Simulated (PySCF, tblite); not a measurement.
**C3H9FGeSi: geometry, infrared bands and NMR shifts**

What infrared bands and NMR shifts should C3H9FGeSi (`C=[CH][Ge@H]([F])[CH2][SiH3]`) show?

The runs use tblite 0.8.0 and PySCF 2.14.0, with density-fitted response routines of our own; the level of theory stands in each step. All values are computed, except where a source is named. Atoms count from 0, in the outputs and in this text.

**1. The starting structure**

15 atoms, charge 0, multiplicity 1; geometry from: force field or distance geometry start.

Bonds of the start (Å): C0–C1 1.31, C1–Ge2 1.93, Ge2–F3 1.76, Ge2–C4 1.94, C4–Si5 1.88, C0–H6 1.09, C0–H7 1.07, C1–H8 1.10, Ge2–H9 1.53, C4–H10 1.11, C4–H11 1.10, Si5–H12 1.48, Si5–H13 1.47, Si5–H14 1.47.

**2. Geometry optimisation with GFN2-xTB**

The job: settings as JSON, then the geometry in Å.

```
{"job": {"kind": "relax", "xc": "GFN2-xTB", "basis": "xTB"}, "charge": 0, "multiplicity": 1}
C     -3.061900     0.247100    -0.113800
C     -1.970700    -0.360800     0.285200
Ge    -0.348100     0.006500    -0.690600
F     -0.550100    -0.614800    -2.326300
C      1.186100    -0.831200     0.144500
Si     2.562900     0.443600     0.070700
H     -3.011800     0.920000    -0.965700
H     -3.969500     0.063600     0.422800
H     -1.947600    -1.050800     1.141200
H     -0.181000     1.528600    -0.769800
H      1.550300    -1.714800    -0.429400
H      1.005800    -1.037700     1.209100
H      2.290600     1.556800     1.000300
H      3.892700    -0.145500     0.282500
H      2.547900     0.997500    -1.294000
```

Launch:

```console
OMP_NUM_THREADS=1 python probes_run.py task.json out
```

The driver reads the jobs from task.json and runs them one after another.

What it wrote:

```text
step      E/eV     max force
  0    -527.29062    1.061
  1    -527.35177    0.688
  2    -527.41512    1.028
  3    -527.46032    0.601
  4    -527.49333    0.330
  5    -527.50529    0.355
  6    -527.52715    0.338
  7    -527.53794    0.330
  8    -527.55013    0.342
  9    -527.56148    0.293
 10    -527.57265    0.333
 11    -527.58044    0.275
 12    -527.58542    0.217
 13    -527.58947    0.157
 14    -527.59413    0.173
 15    -527.59943    0.290
 16    -527.60519    0.338
 17    -527.61063    0.269
 18    -527.61464    0.156
 19    -527.61729    0.134
 20    -527.61943    0.152
 21    -527.62149    0.163
 22    -527.62371    0.134
 23    -527.62589    0.115
 24    -527.62765    0.113
 25    -527.62891    0.093
 26    -527.62982    0.089
 27    -527.63050    0.073
 28    -527.63116    0.070
 29    -527.63205    0.094
 30    -527.63322    0.103
 31    -527.63442    0.097
 32    -527.63532    0.075
 33    -527.63594    0.064
 34    -527.63644    0.061
 35    -527.63695    0.066
 36    -527.63737    0.061
 37    -527.63762    0.037
 38    -527.63777    0.033
 39    -527.63793    0.047
 40    -527.63814    0.067
 41    -527.63839    0.070
 42    -527.63864    0.048
 43    -527.63891    0.044
 44    -527.63920    0.049
 45    -527.63953    0.059
 46    -527.63983    0.054
 47    -527.64006    0.041
 48    -527.64024    0.037
 49    -527.64044    0.036
 50    -527.64075    0.054
 51    -527.64120    0.061
 52    -527.64172    0.056
 53    -527.64217    0.055
 54    -527.64247    0.041
 55    -527.64271    0.037
 56    -527.64304    0.044
 57    -527.64349    0.050
 58    -527.64395    0.052
 59    -527.64434    0.061
 60    -527.64473    0.064
 61    -527.64520    0.061
 62    -527.64571    0.066
 63    -527.64619    0.056
 64    -527.64655    0.038
 65    -527.64681    0.034
 66    -527.64702    0.035
 67    -527.64719    0.044
 68    -527.64735    0.031
 69    -527.64755    0.033
 70    -527.64803    0.041
 71    -527.64824    0.046
 72    -527.64864    0.050
 73    -527.64902    0.048
 74    -527.64950    0.073
 75    -527.64993    0.063
 76    -527.65031    0.054
 77    -527.65064    0.065
 78    -527.65095    0.093
 79    -527.65167    0.092
 80    -527.65257    0.108
 81    -527.65344    0.074
 82    -527.65368    0.059
 83    -527.65402    0.051
 84    -527.65463    0.073
 85    -527.65536    0.110
 86    -527.65689    0.136
 87    -527.65830    0.146
 88    -527.66037    0.108
 89    -527.66104    0.268
 90    -527.66392    0.166
 91    -527.66556    0.121
 92    -527.66677    0.121
 93    -527.66766    0.137
 94    -527.66863    0.093
 95    -527.66972    0.140
 96    -527.67010    0.105
 97    -527.67089    0.110
 98    -527.67137    0.201
 99    -527.67212    0.103
100    -527.67280    0.043
101    -527.67324    0.059
102    -527.67362    0.078
103    -527.67387    0.055
104    -527.67418    0.032
105    -527.67450    0.059
106    -527.67479    0.051
107    -527.67498    0.040
108    -527.67513    0.030
109    -527.67529    0.023
110    -527.67551    0.034
111    -527.67577    0.045
112    -527.67601    0.040
113    -527.67622    0.028
114    -527.67636    0.026
115    -527.67644    0.020
116    -527.67649    0.018
117    -527.67656    0.023
118    -527.67664    0.037
119    -527.67679    0.048
120    -527.67700    0.048
121    -527.67726    0.051
122    -527.67753    0.044
123    -527.67777    0.040
124    -527.67798    0.043
125    -527.67810    0.036
126    -527.67821    0.039
127    -527.67831    0.033
128    -527.67852    0.041
129    -527.67867    0.040
130    -527.67902    0.035
131    -527.67936    0.038
132    -527.67978    0.061
133    -527.68018    0.074
134    -527.68046    0.061
135    -527.68061    0.109
136    -527.68100    0.064
137    -527.68129    0.026
138    -527.68184    0.049
139    -527.68211    0.038
140    -527.68241    0.034
141    -527.68257    0.057
142    -527.68267    0.068
143    -527.68282    0.041
144    -527.68295    0.019
145    -527.68307    0.017
146    -527.68314    0.023
147    -527.68317    0.017
148    -527.68321    0.017
149    -527.68328    0.027
150    -527.68333    0.030
151    -527.68338    0.027
152    -527.68342    0.015
153    -527.68345    0.015
154    -527.68348    0.012
155    -527.68351    0.013
156    -527.68354    0.013
157    -527.68357    0.015
158    -527.68360    0.017
159    -527.68364    0.024
160    -527.68371    0.035
161    -527.68382    0.042
162    -527.68401    0.048
163    -527.68431    0.042
164    -527.68470    0.056
165    -527.68512    0.052
166    -527.68550    0.044
167    -527.68584    0.049
168    -527.68612    0.048
169    -527.68618    0.116
170    -527.68681    0.050
171    -527.68716    0.034
172    -527.68774    0.045
173    -527.68789    0.038
174    -527.68814    0.023
175    -527.68823    0.026
176    -527.68840    0.026
177    -527.68857    0.037
178    -527.68876    0.034
179    -527.68885    0.034
180    -527.68892    0.013
181    -527.68894    0.010
182    -527.68897    0.010
```

The steps of the relaxation: (not every step is listed)

```tsv
step	energy from step 0 (eV)	largest force (eV/Å)
0	0.0000	1.0612
1	-0.0611	0.6883
2	-0.1245	1.0283
3	-0.1697	0.6014
4	-0.2027	0.3300
5	-0.2147	0.3550
6	-0.2365	0.3378
7	-0.2473	0.3295
8	-0.2595	0.3418
24	-0.3370	0.1126
40	-0.3475	0.0675
56	-0.3524	0.0439
72	-0.3580	0.0500
88	-0.3697	0.1078
104	-0.3836	0.0323
120	-0.3864	0.0480
136	-0.3904	0.0640
152	-0.3928	0.0150
168	-0.3955	0.0475
177	-0.3980	0.0366
178	-0.3981	0.0342
179	-0.3982	0.0341
180	-0.3983	0.0127
181	-0.3983	0.0101
182	-0.3984	0.0098
```

Distances of close pairs at the start and the end, largest changes first:

```tsv
bond	before (Å)	after (Å)	change (Å)
Ge2–C4	1.937	1.977	+0.039
C1–Ge2	1.929	1.967	+0.038
C4–Si5	1.878	1.904	+0.026
C4–H10	1.115	1.090	-0.025
C1–H8	1.100	1.083	-0.016
Ge2–H9	1.533	1.520	-0.013
Si5–H14	1.473	1.460	-0.012
Ge2–F3	1.761	1.773	+0.012
```

The final coordinates are the input of the step that follows.

**3. Harmonic vibrations with GFN2-xTB**

The job: settings as JSON, then the geometry in Å.

```
{"job": {"kind": "ir", "xc": "GFN2-xTB", "basis": "xTB"}, "charge": 0, "multiplicity": 1}
C     -3.235985     0.077658     0.119971
C     -2.136685    -0.594589    -0.175399
Ge    -0.400074     0.256523    -0.535233
F     -0.074428    -0.155349    -2.228647
C      1.176998    -0.438026     0.433224
Si     2.820043     0.309820    -0.172262
H     -3.233885     1.154593     0.191264
H     -4.183317    -0.408764     0.301465
H     -2.168122    -1.675358    -0.242992
H     -0.510005     1.769222    -0.636922
H      1.192443    -1.520718     0.306566
H      1.043042    -0.243505     1.496273
H      2.791898     1.756913     0.068371
H      3.887209    -0.300846     0.629848
H      3.026454     0.020416    -1.588750
```

What it wrote:

```text
mode    cm-1     km/mol
  1      33.0      0.22
  2      43.4      0.42
  3      82.2      1.88
  4     100.3      1.72
  5     142.2      5.22
  6     151.8      5.81
  7     188.0      8.79
  8     277.7      6.15
  9     451.0    103.40
 10     471.8      2.20
 11     485.0      3.22
 12     490.6     30.40
 13     541.2     95.24
 14     605.3     21.12
 15     611.2    237.51
 16     640.7     88.67
 17     700.2    117.53
 18     748.4     68.71
 19     772.1    224.86
 20     776.9    179.71
 21     790.0    444.07
 22     914.4     15.72
 23     984.8      7.71
 24     990.4      3.62
 25    1022.9     20.09
 26    1094.5     96.86
 27    1238.0      7.99
 28    1399.7      3.40
 29    1424.5      0.95
 30    1655.1     12.11
 31    1842.4    407.23
 32    2228.8    290.42
 33    2230.4    352.71
 34    2292.6    252.51
 35    2965.5     28.00
 36    2979.9     22.62
 37    3019.8     33.48
 38    3062.1     33.88
 39    3086.4     40.99
```

The strongest bands and the atoms that carry them (share of the mass-weighted mode):

```tsv
cm⁻¹	km/mol	atoms
611	237.5	H9 48 %, H12 12 %, C4 11 %
772	224.9	H12 51 %, H14 19 %, H13 13 %
777	179.7	H13 44 %, H14 41 %
790	444.1	H13 38 %, H12 27 %, H14 21 %, Si5 12 %
1842	407.2	H9 98 %
2229	290.4	H13 90 %
2230	352.7	H12 90 %
2293	252.5	H14 97 %
```

**4. Nuclear shieldings: PBE0/pcSseg-1**

Same as in step 3 but for these lines:

```diff
@@ -1,2 +1,2 @@
-{"job": {"kind": "ir", "xc": "GFN2-xTB", "basis": "xTB"}, "charge": 0, "multiplicity": 1}
+{"job": {"kind": "nmr", "xc": "PBE0", "basis": "pcSseg-1"}, "charge": 0, "multiplicity": 1}
 C     -3.235985     0.077658     0.119971
```

With the program's defaults for keys left out, this is: GIAO PBE0/pcSseg-1 NMR shielding, non-relativistic, gas phase.

What it wrote:

```text
coarse grid: 56920 points
cycle   1  E = -2585.0691037711  dE = -4.519e-01  |g| = 1.101e+00  |ddm| = 3.509e+00
cycle   2  E = -2584.9043615206  dE =  1.647e-01  |g| = 1.496e+00  |ddm| = 1.539e+00
cycle   3  E = -2585.1951952850  dE = -2.908e-01  |g| = 2.245e-01  |ddm| = 1.067e+00
cycle   4  E = -2585.2022307173  dE = -7.035e-03  |g| = 6.906e-02  |ddm| = 1.725e-01
cycle   5  E = -2585.2029331278  dE = -7.024e-04  |g| = 9.754e-03  |ddm| = 5.219e-02
cycle   6  E = -2585.2029545513  dE = -2.142e-05  |g| = 4.466e-03  |ddm| = 1.273e-02
cycle   7  E = -2585.2029593389  dE = -4.788e-06  |g| = 1.139e-03  |ddm| = 4.012e-03
final grid: 118544 points
cycle   8  E = -2585.2029802512  dE =  4.521e-07  |g| = 1.799e-03  |ddm| = 2.559e-03
cycle   9  E = -2585.2029786332  dE =  1.618e-06  |g| = 3.103e-03  |ddm| = 3.692e-03
cycle  10  E = -2585.2029810702  dE = -2.437e-06  |g| = 1.577e-04  |ddm| = 2.282e-03
cycle  11  E = -2585.2029810763  dE = -6.130e-09  |g| = 3.574e-05  |ddm| = 1.761e-04
cycle  12  E = -2585.2029810765  dE = -1.828e-10  |g| = 5.850e-06  |ddm| = 2.443e-05
converged SCF energy = -2585.2029810765

GIAO shielding tensors (ppm)
atom      isotropic    diamagn.    paramagn.     s11        s22        s33       span
  0 C       45.334     253.567    -208.233    -78.650     49.462    165.190    243.840
  1 C       40.969     261.571    -220.602    -72.441     32.650    162.698    235.139
  2 Ge    1247.879    2756.150   -1508.271   1164.778   1274.614   1304.244    139.466
  3 F      391.805     477.153     -85.348    371.798    384.893    418.724     46.927
  4 C      188.818     258.526     -69.708    174.027    193.186    199.240     25.213
  5 Si     423.735     878.729    -454.994    404.675    405.845    460.685     56.010
  6 H       25.534      31.486      -5.952     21.436     24.356     30.810      9.374
  7 H       25.115      27.615      -2.501     22.046     24.327     28.970      6.924
  8 H       24.974      32.030      -7.056     22.421     23.940     28.562      6.141
  9 H       25.972      30.382      -4.410     20.517     20.976     36.425     15.907
 10 H       31.086      32.583      -1.497     25.702     29.093     38.463     12.760
 11 H       31.725      32.875      -1.150     25.992     29.288     39.895     13.903
 12 H       27.646      28.527      -0.881     23.979     26.034     32.925      8.947
 13 H       27.474      27.708      -0.235     23.692     25.176     33.553      9.861
 14 H       27.498      28.313      -0.815     23.432     26.587     32.475      9.043
```

Run time: 44 s. Hardware: 1 thread of AMD EPYC, shared host; peak memory 0.84 GiB.

The references, computed at this level on geometries of the same kind, shield at (ppm): 1H TMS 31.72, 13C TMS 186.9, 29Si TMS 349.2, 19F CFCl3 170.9, 73Ge GeMe4 1331. Their shielding less the atom's gives the shift. The references are single molecules in the gas phase, so shifts against H2O, NH3, PH3, H3PO4 or CFCl3 are not on the usual liquid scales and can be off by tens of ppm. Atoms listed in one row are averaged.

```tsv
atoms	environment	σ (ppm)	δ (ppm)
C1	alkene CH	41.0	146.0
C0	terminal =CH2 carbon	45.3	141.6
C4	sp3 CH2 bonded to Ge and Si	188.8	-1.9
H8	hydrogen on an alkene CH	24.97	6.74
H7	hydrogen on a terminal =CH2 carbon	25.11	6.60
H6	hydrogen on a terminal =CH2 carbon	25.53	6.18
H9	hydrogen on a germanium bonded to 2 C, F	25.97	5.74
H12, H13, H14	hydrogen on a silicon bonded to C	27.54	4.18
H10	hydrogen on an sp3 CH2 bonded to Ge and Si	31.09	0.63
H11	hydrogen on an sp3 CH2 bonded to Ge and Si	31.72	-0.01
Ge2	germanium bonded to 2 C, F, H	1248	83
F3	fluorine bonded to Ge	391.8	-220.9
Si5	silicon bonded to C, 3 H	423.7	-74.6
```

The run also stored atomic charges by several schemes (e):

```tsv
atoms	Mulliken	IAO	Hirshfeld	ESP fit
C0	-0.12	-0.27	-0.08	-0.28
C1	-0.52	-0.39	-0.13	-0.39
Ge2	0.98	1.06	0.46	0.74
F3	-0.51	-0.55	-0.27	-0.38
C4	-0.82	-0.80	-0.24	-0.61
Si5	0.51	0.61	0.31	0.49
```

Mayer bond orders: C0–C1 1.95, C1–Ge2 0.88, Ge2–F3 0.78, Ge2–C4 0.95, C4–Si5 0.89.

**5. What came out**

```
                                                              quantity                                          value
                             strongest single infrared mode (GFN2-xTB)                           790 cm⁻¹, 444 km/mol
                                          zero-point energy (GFN2-xTB)                                  62.2 kcal/mol
                                13C shifts against TMS (PBE0/pcSseg-1)                         146.0, 141.6, -1.9 ppm
1H shifts against TMS (PBE0/pcSseg-1, means over atoms taken as alike)  6.74, 6.60, 6.18, 5.74, 4.18, 0.63, -0.01 ppm
                             73Ge shifts against GeMe4 (PBE0/pcSseg-1)                                         83 ppm
                              19F shifts against CFCl3 (PBE0/pcSseg-1)                                     -220.9 ppm
                               29Si shifts against TMS (PBE0/pcSseg-1)                                      -74.6 ppm
```

The optimisation took 182 steps and gained 0.398 eV; among the close pairs (by a distance rule), Ge2–C4 changed most, from 1.937 to 1.977 Å. All 39 modes are real, so the xTB geometry is a minimum. The strongest single mode, at 790 cm⁻¹, is spread over several atoms, H13, H12, H14, Si5 among them. GFN2-xTB is a fitted tight-binding method: band positions and strengths are rough. Its intensities can rank the bands wrongly. Spin-orbit coupling is left out, which matters for shieldings and couplings at and beside the heavy atoms.
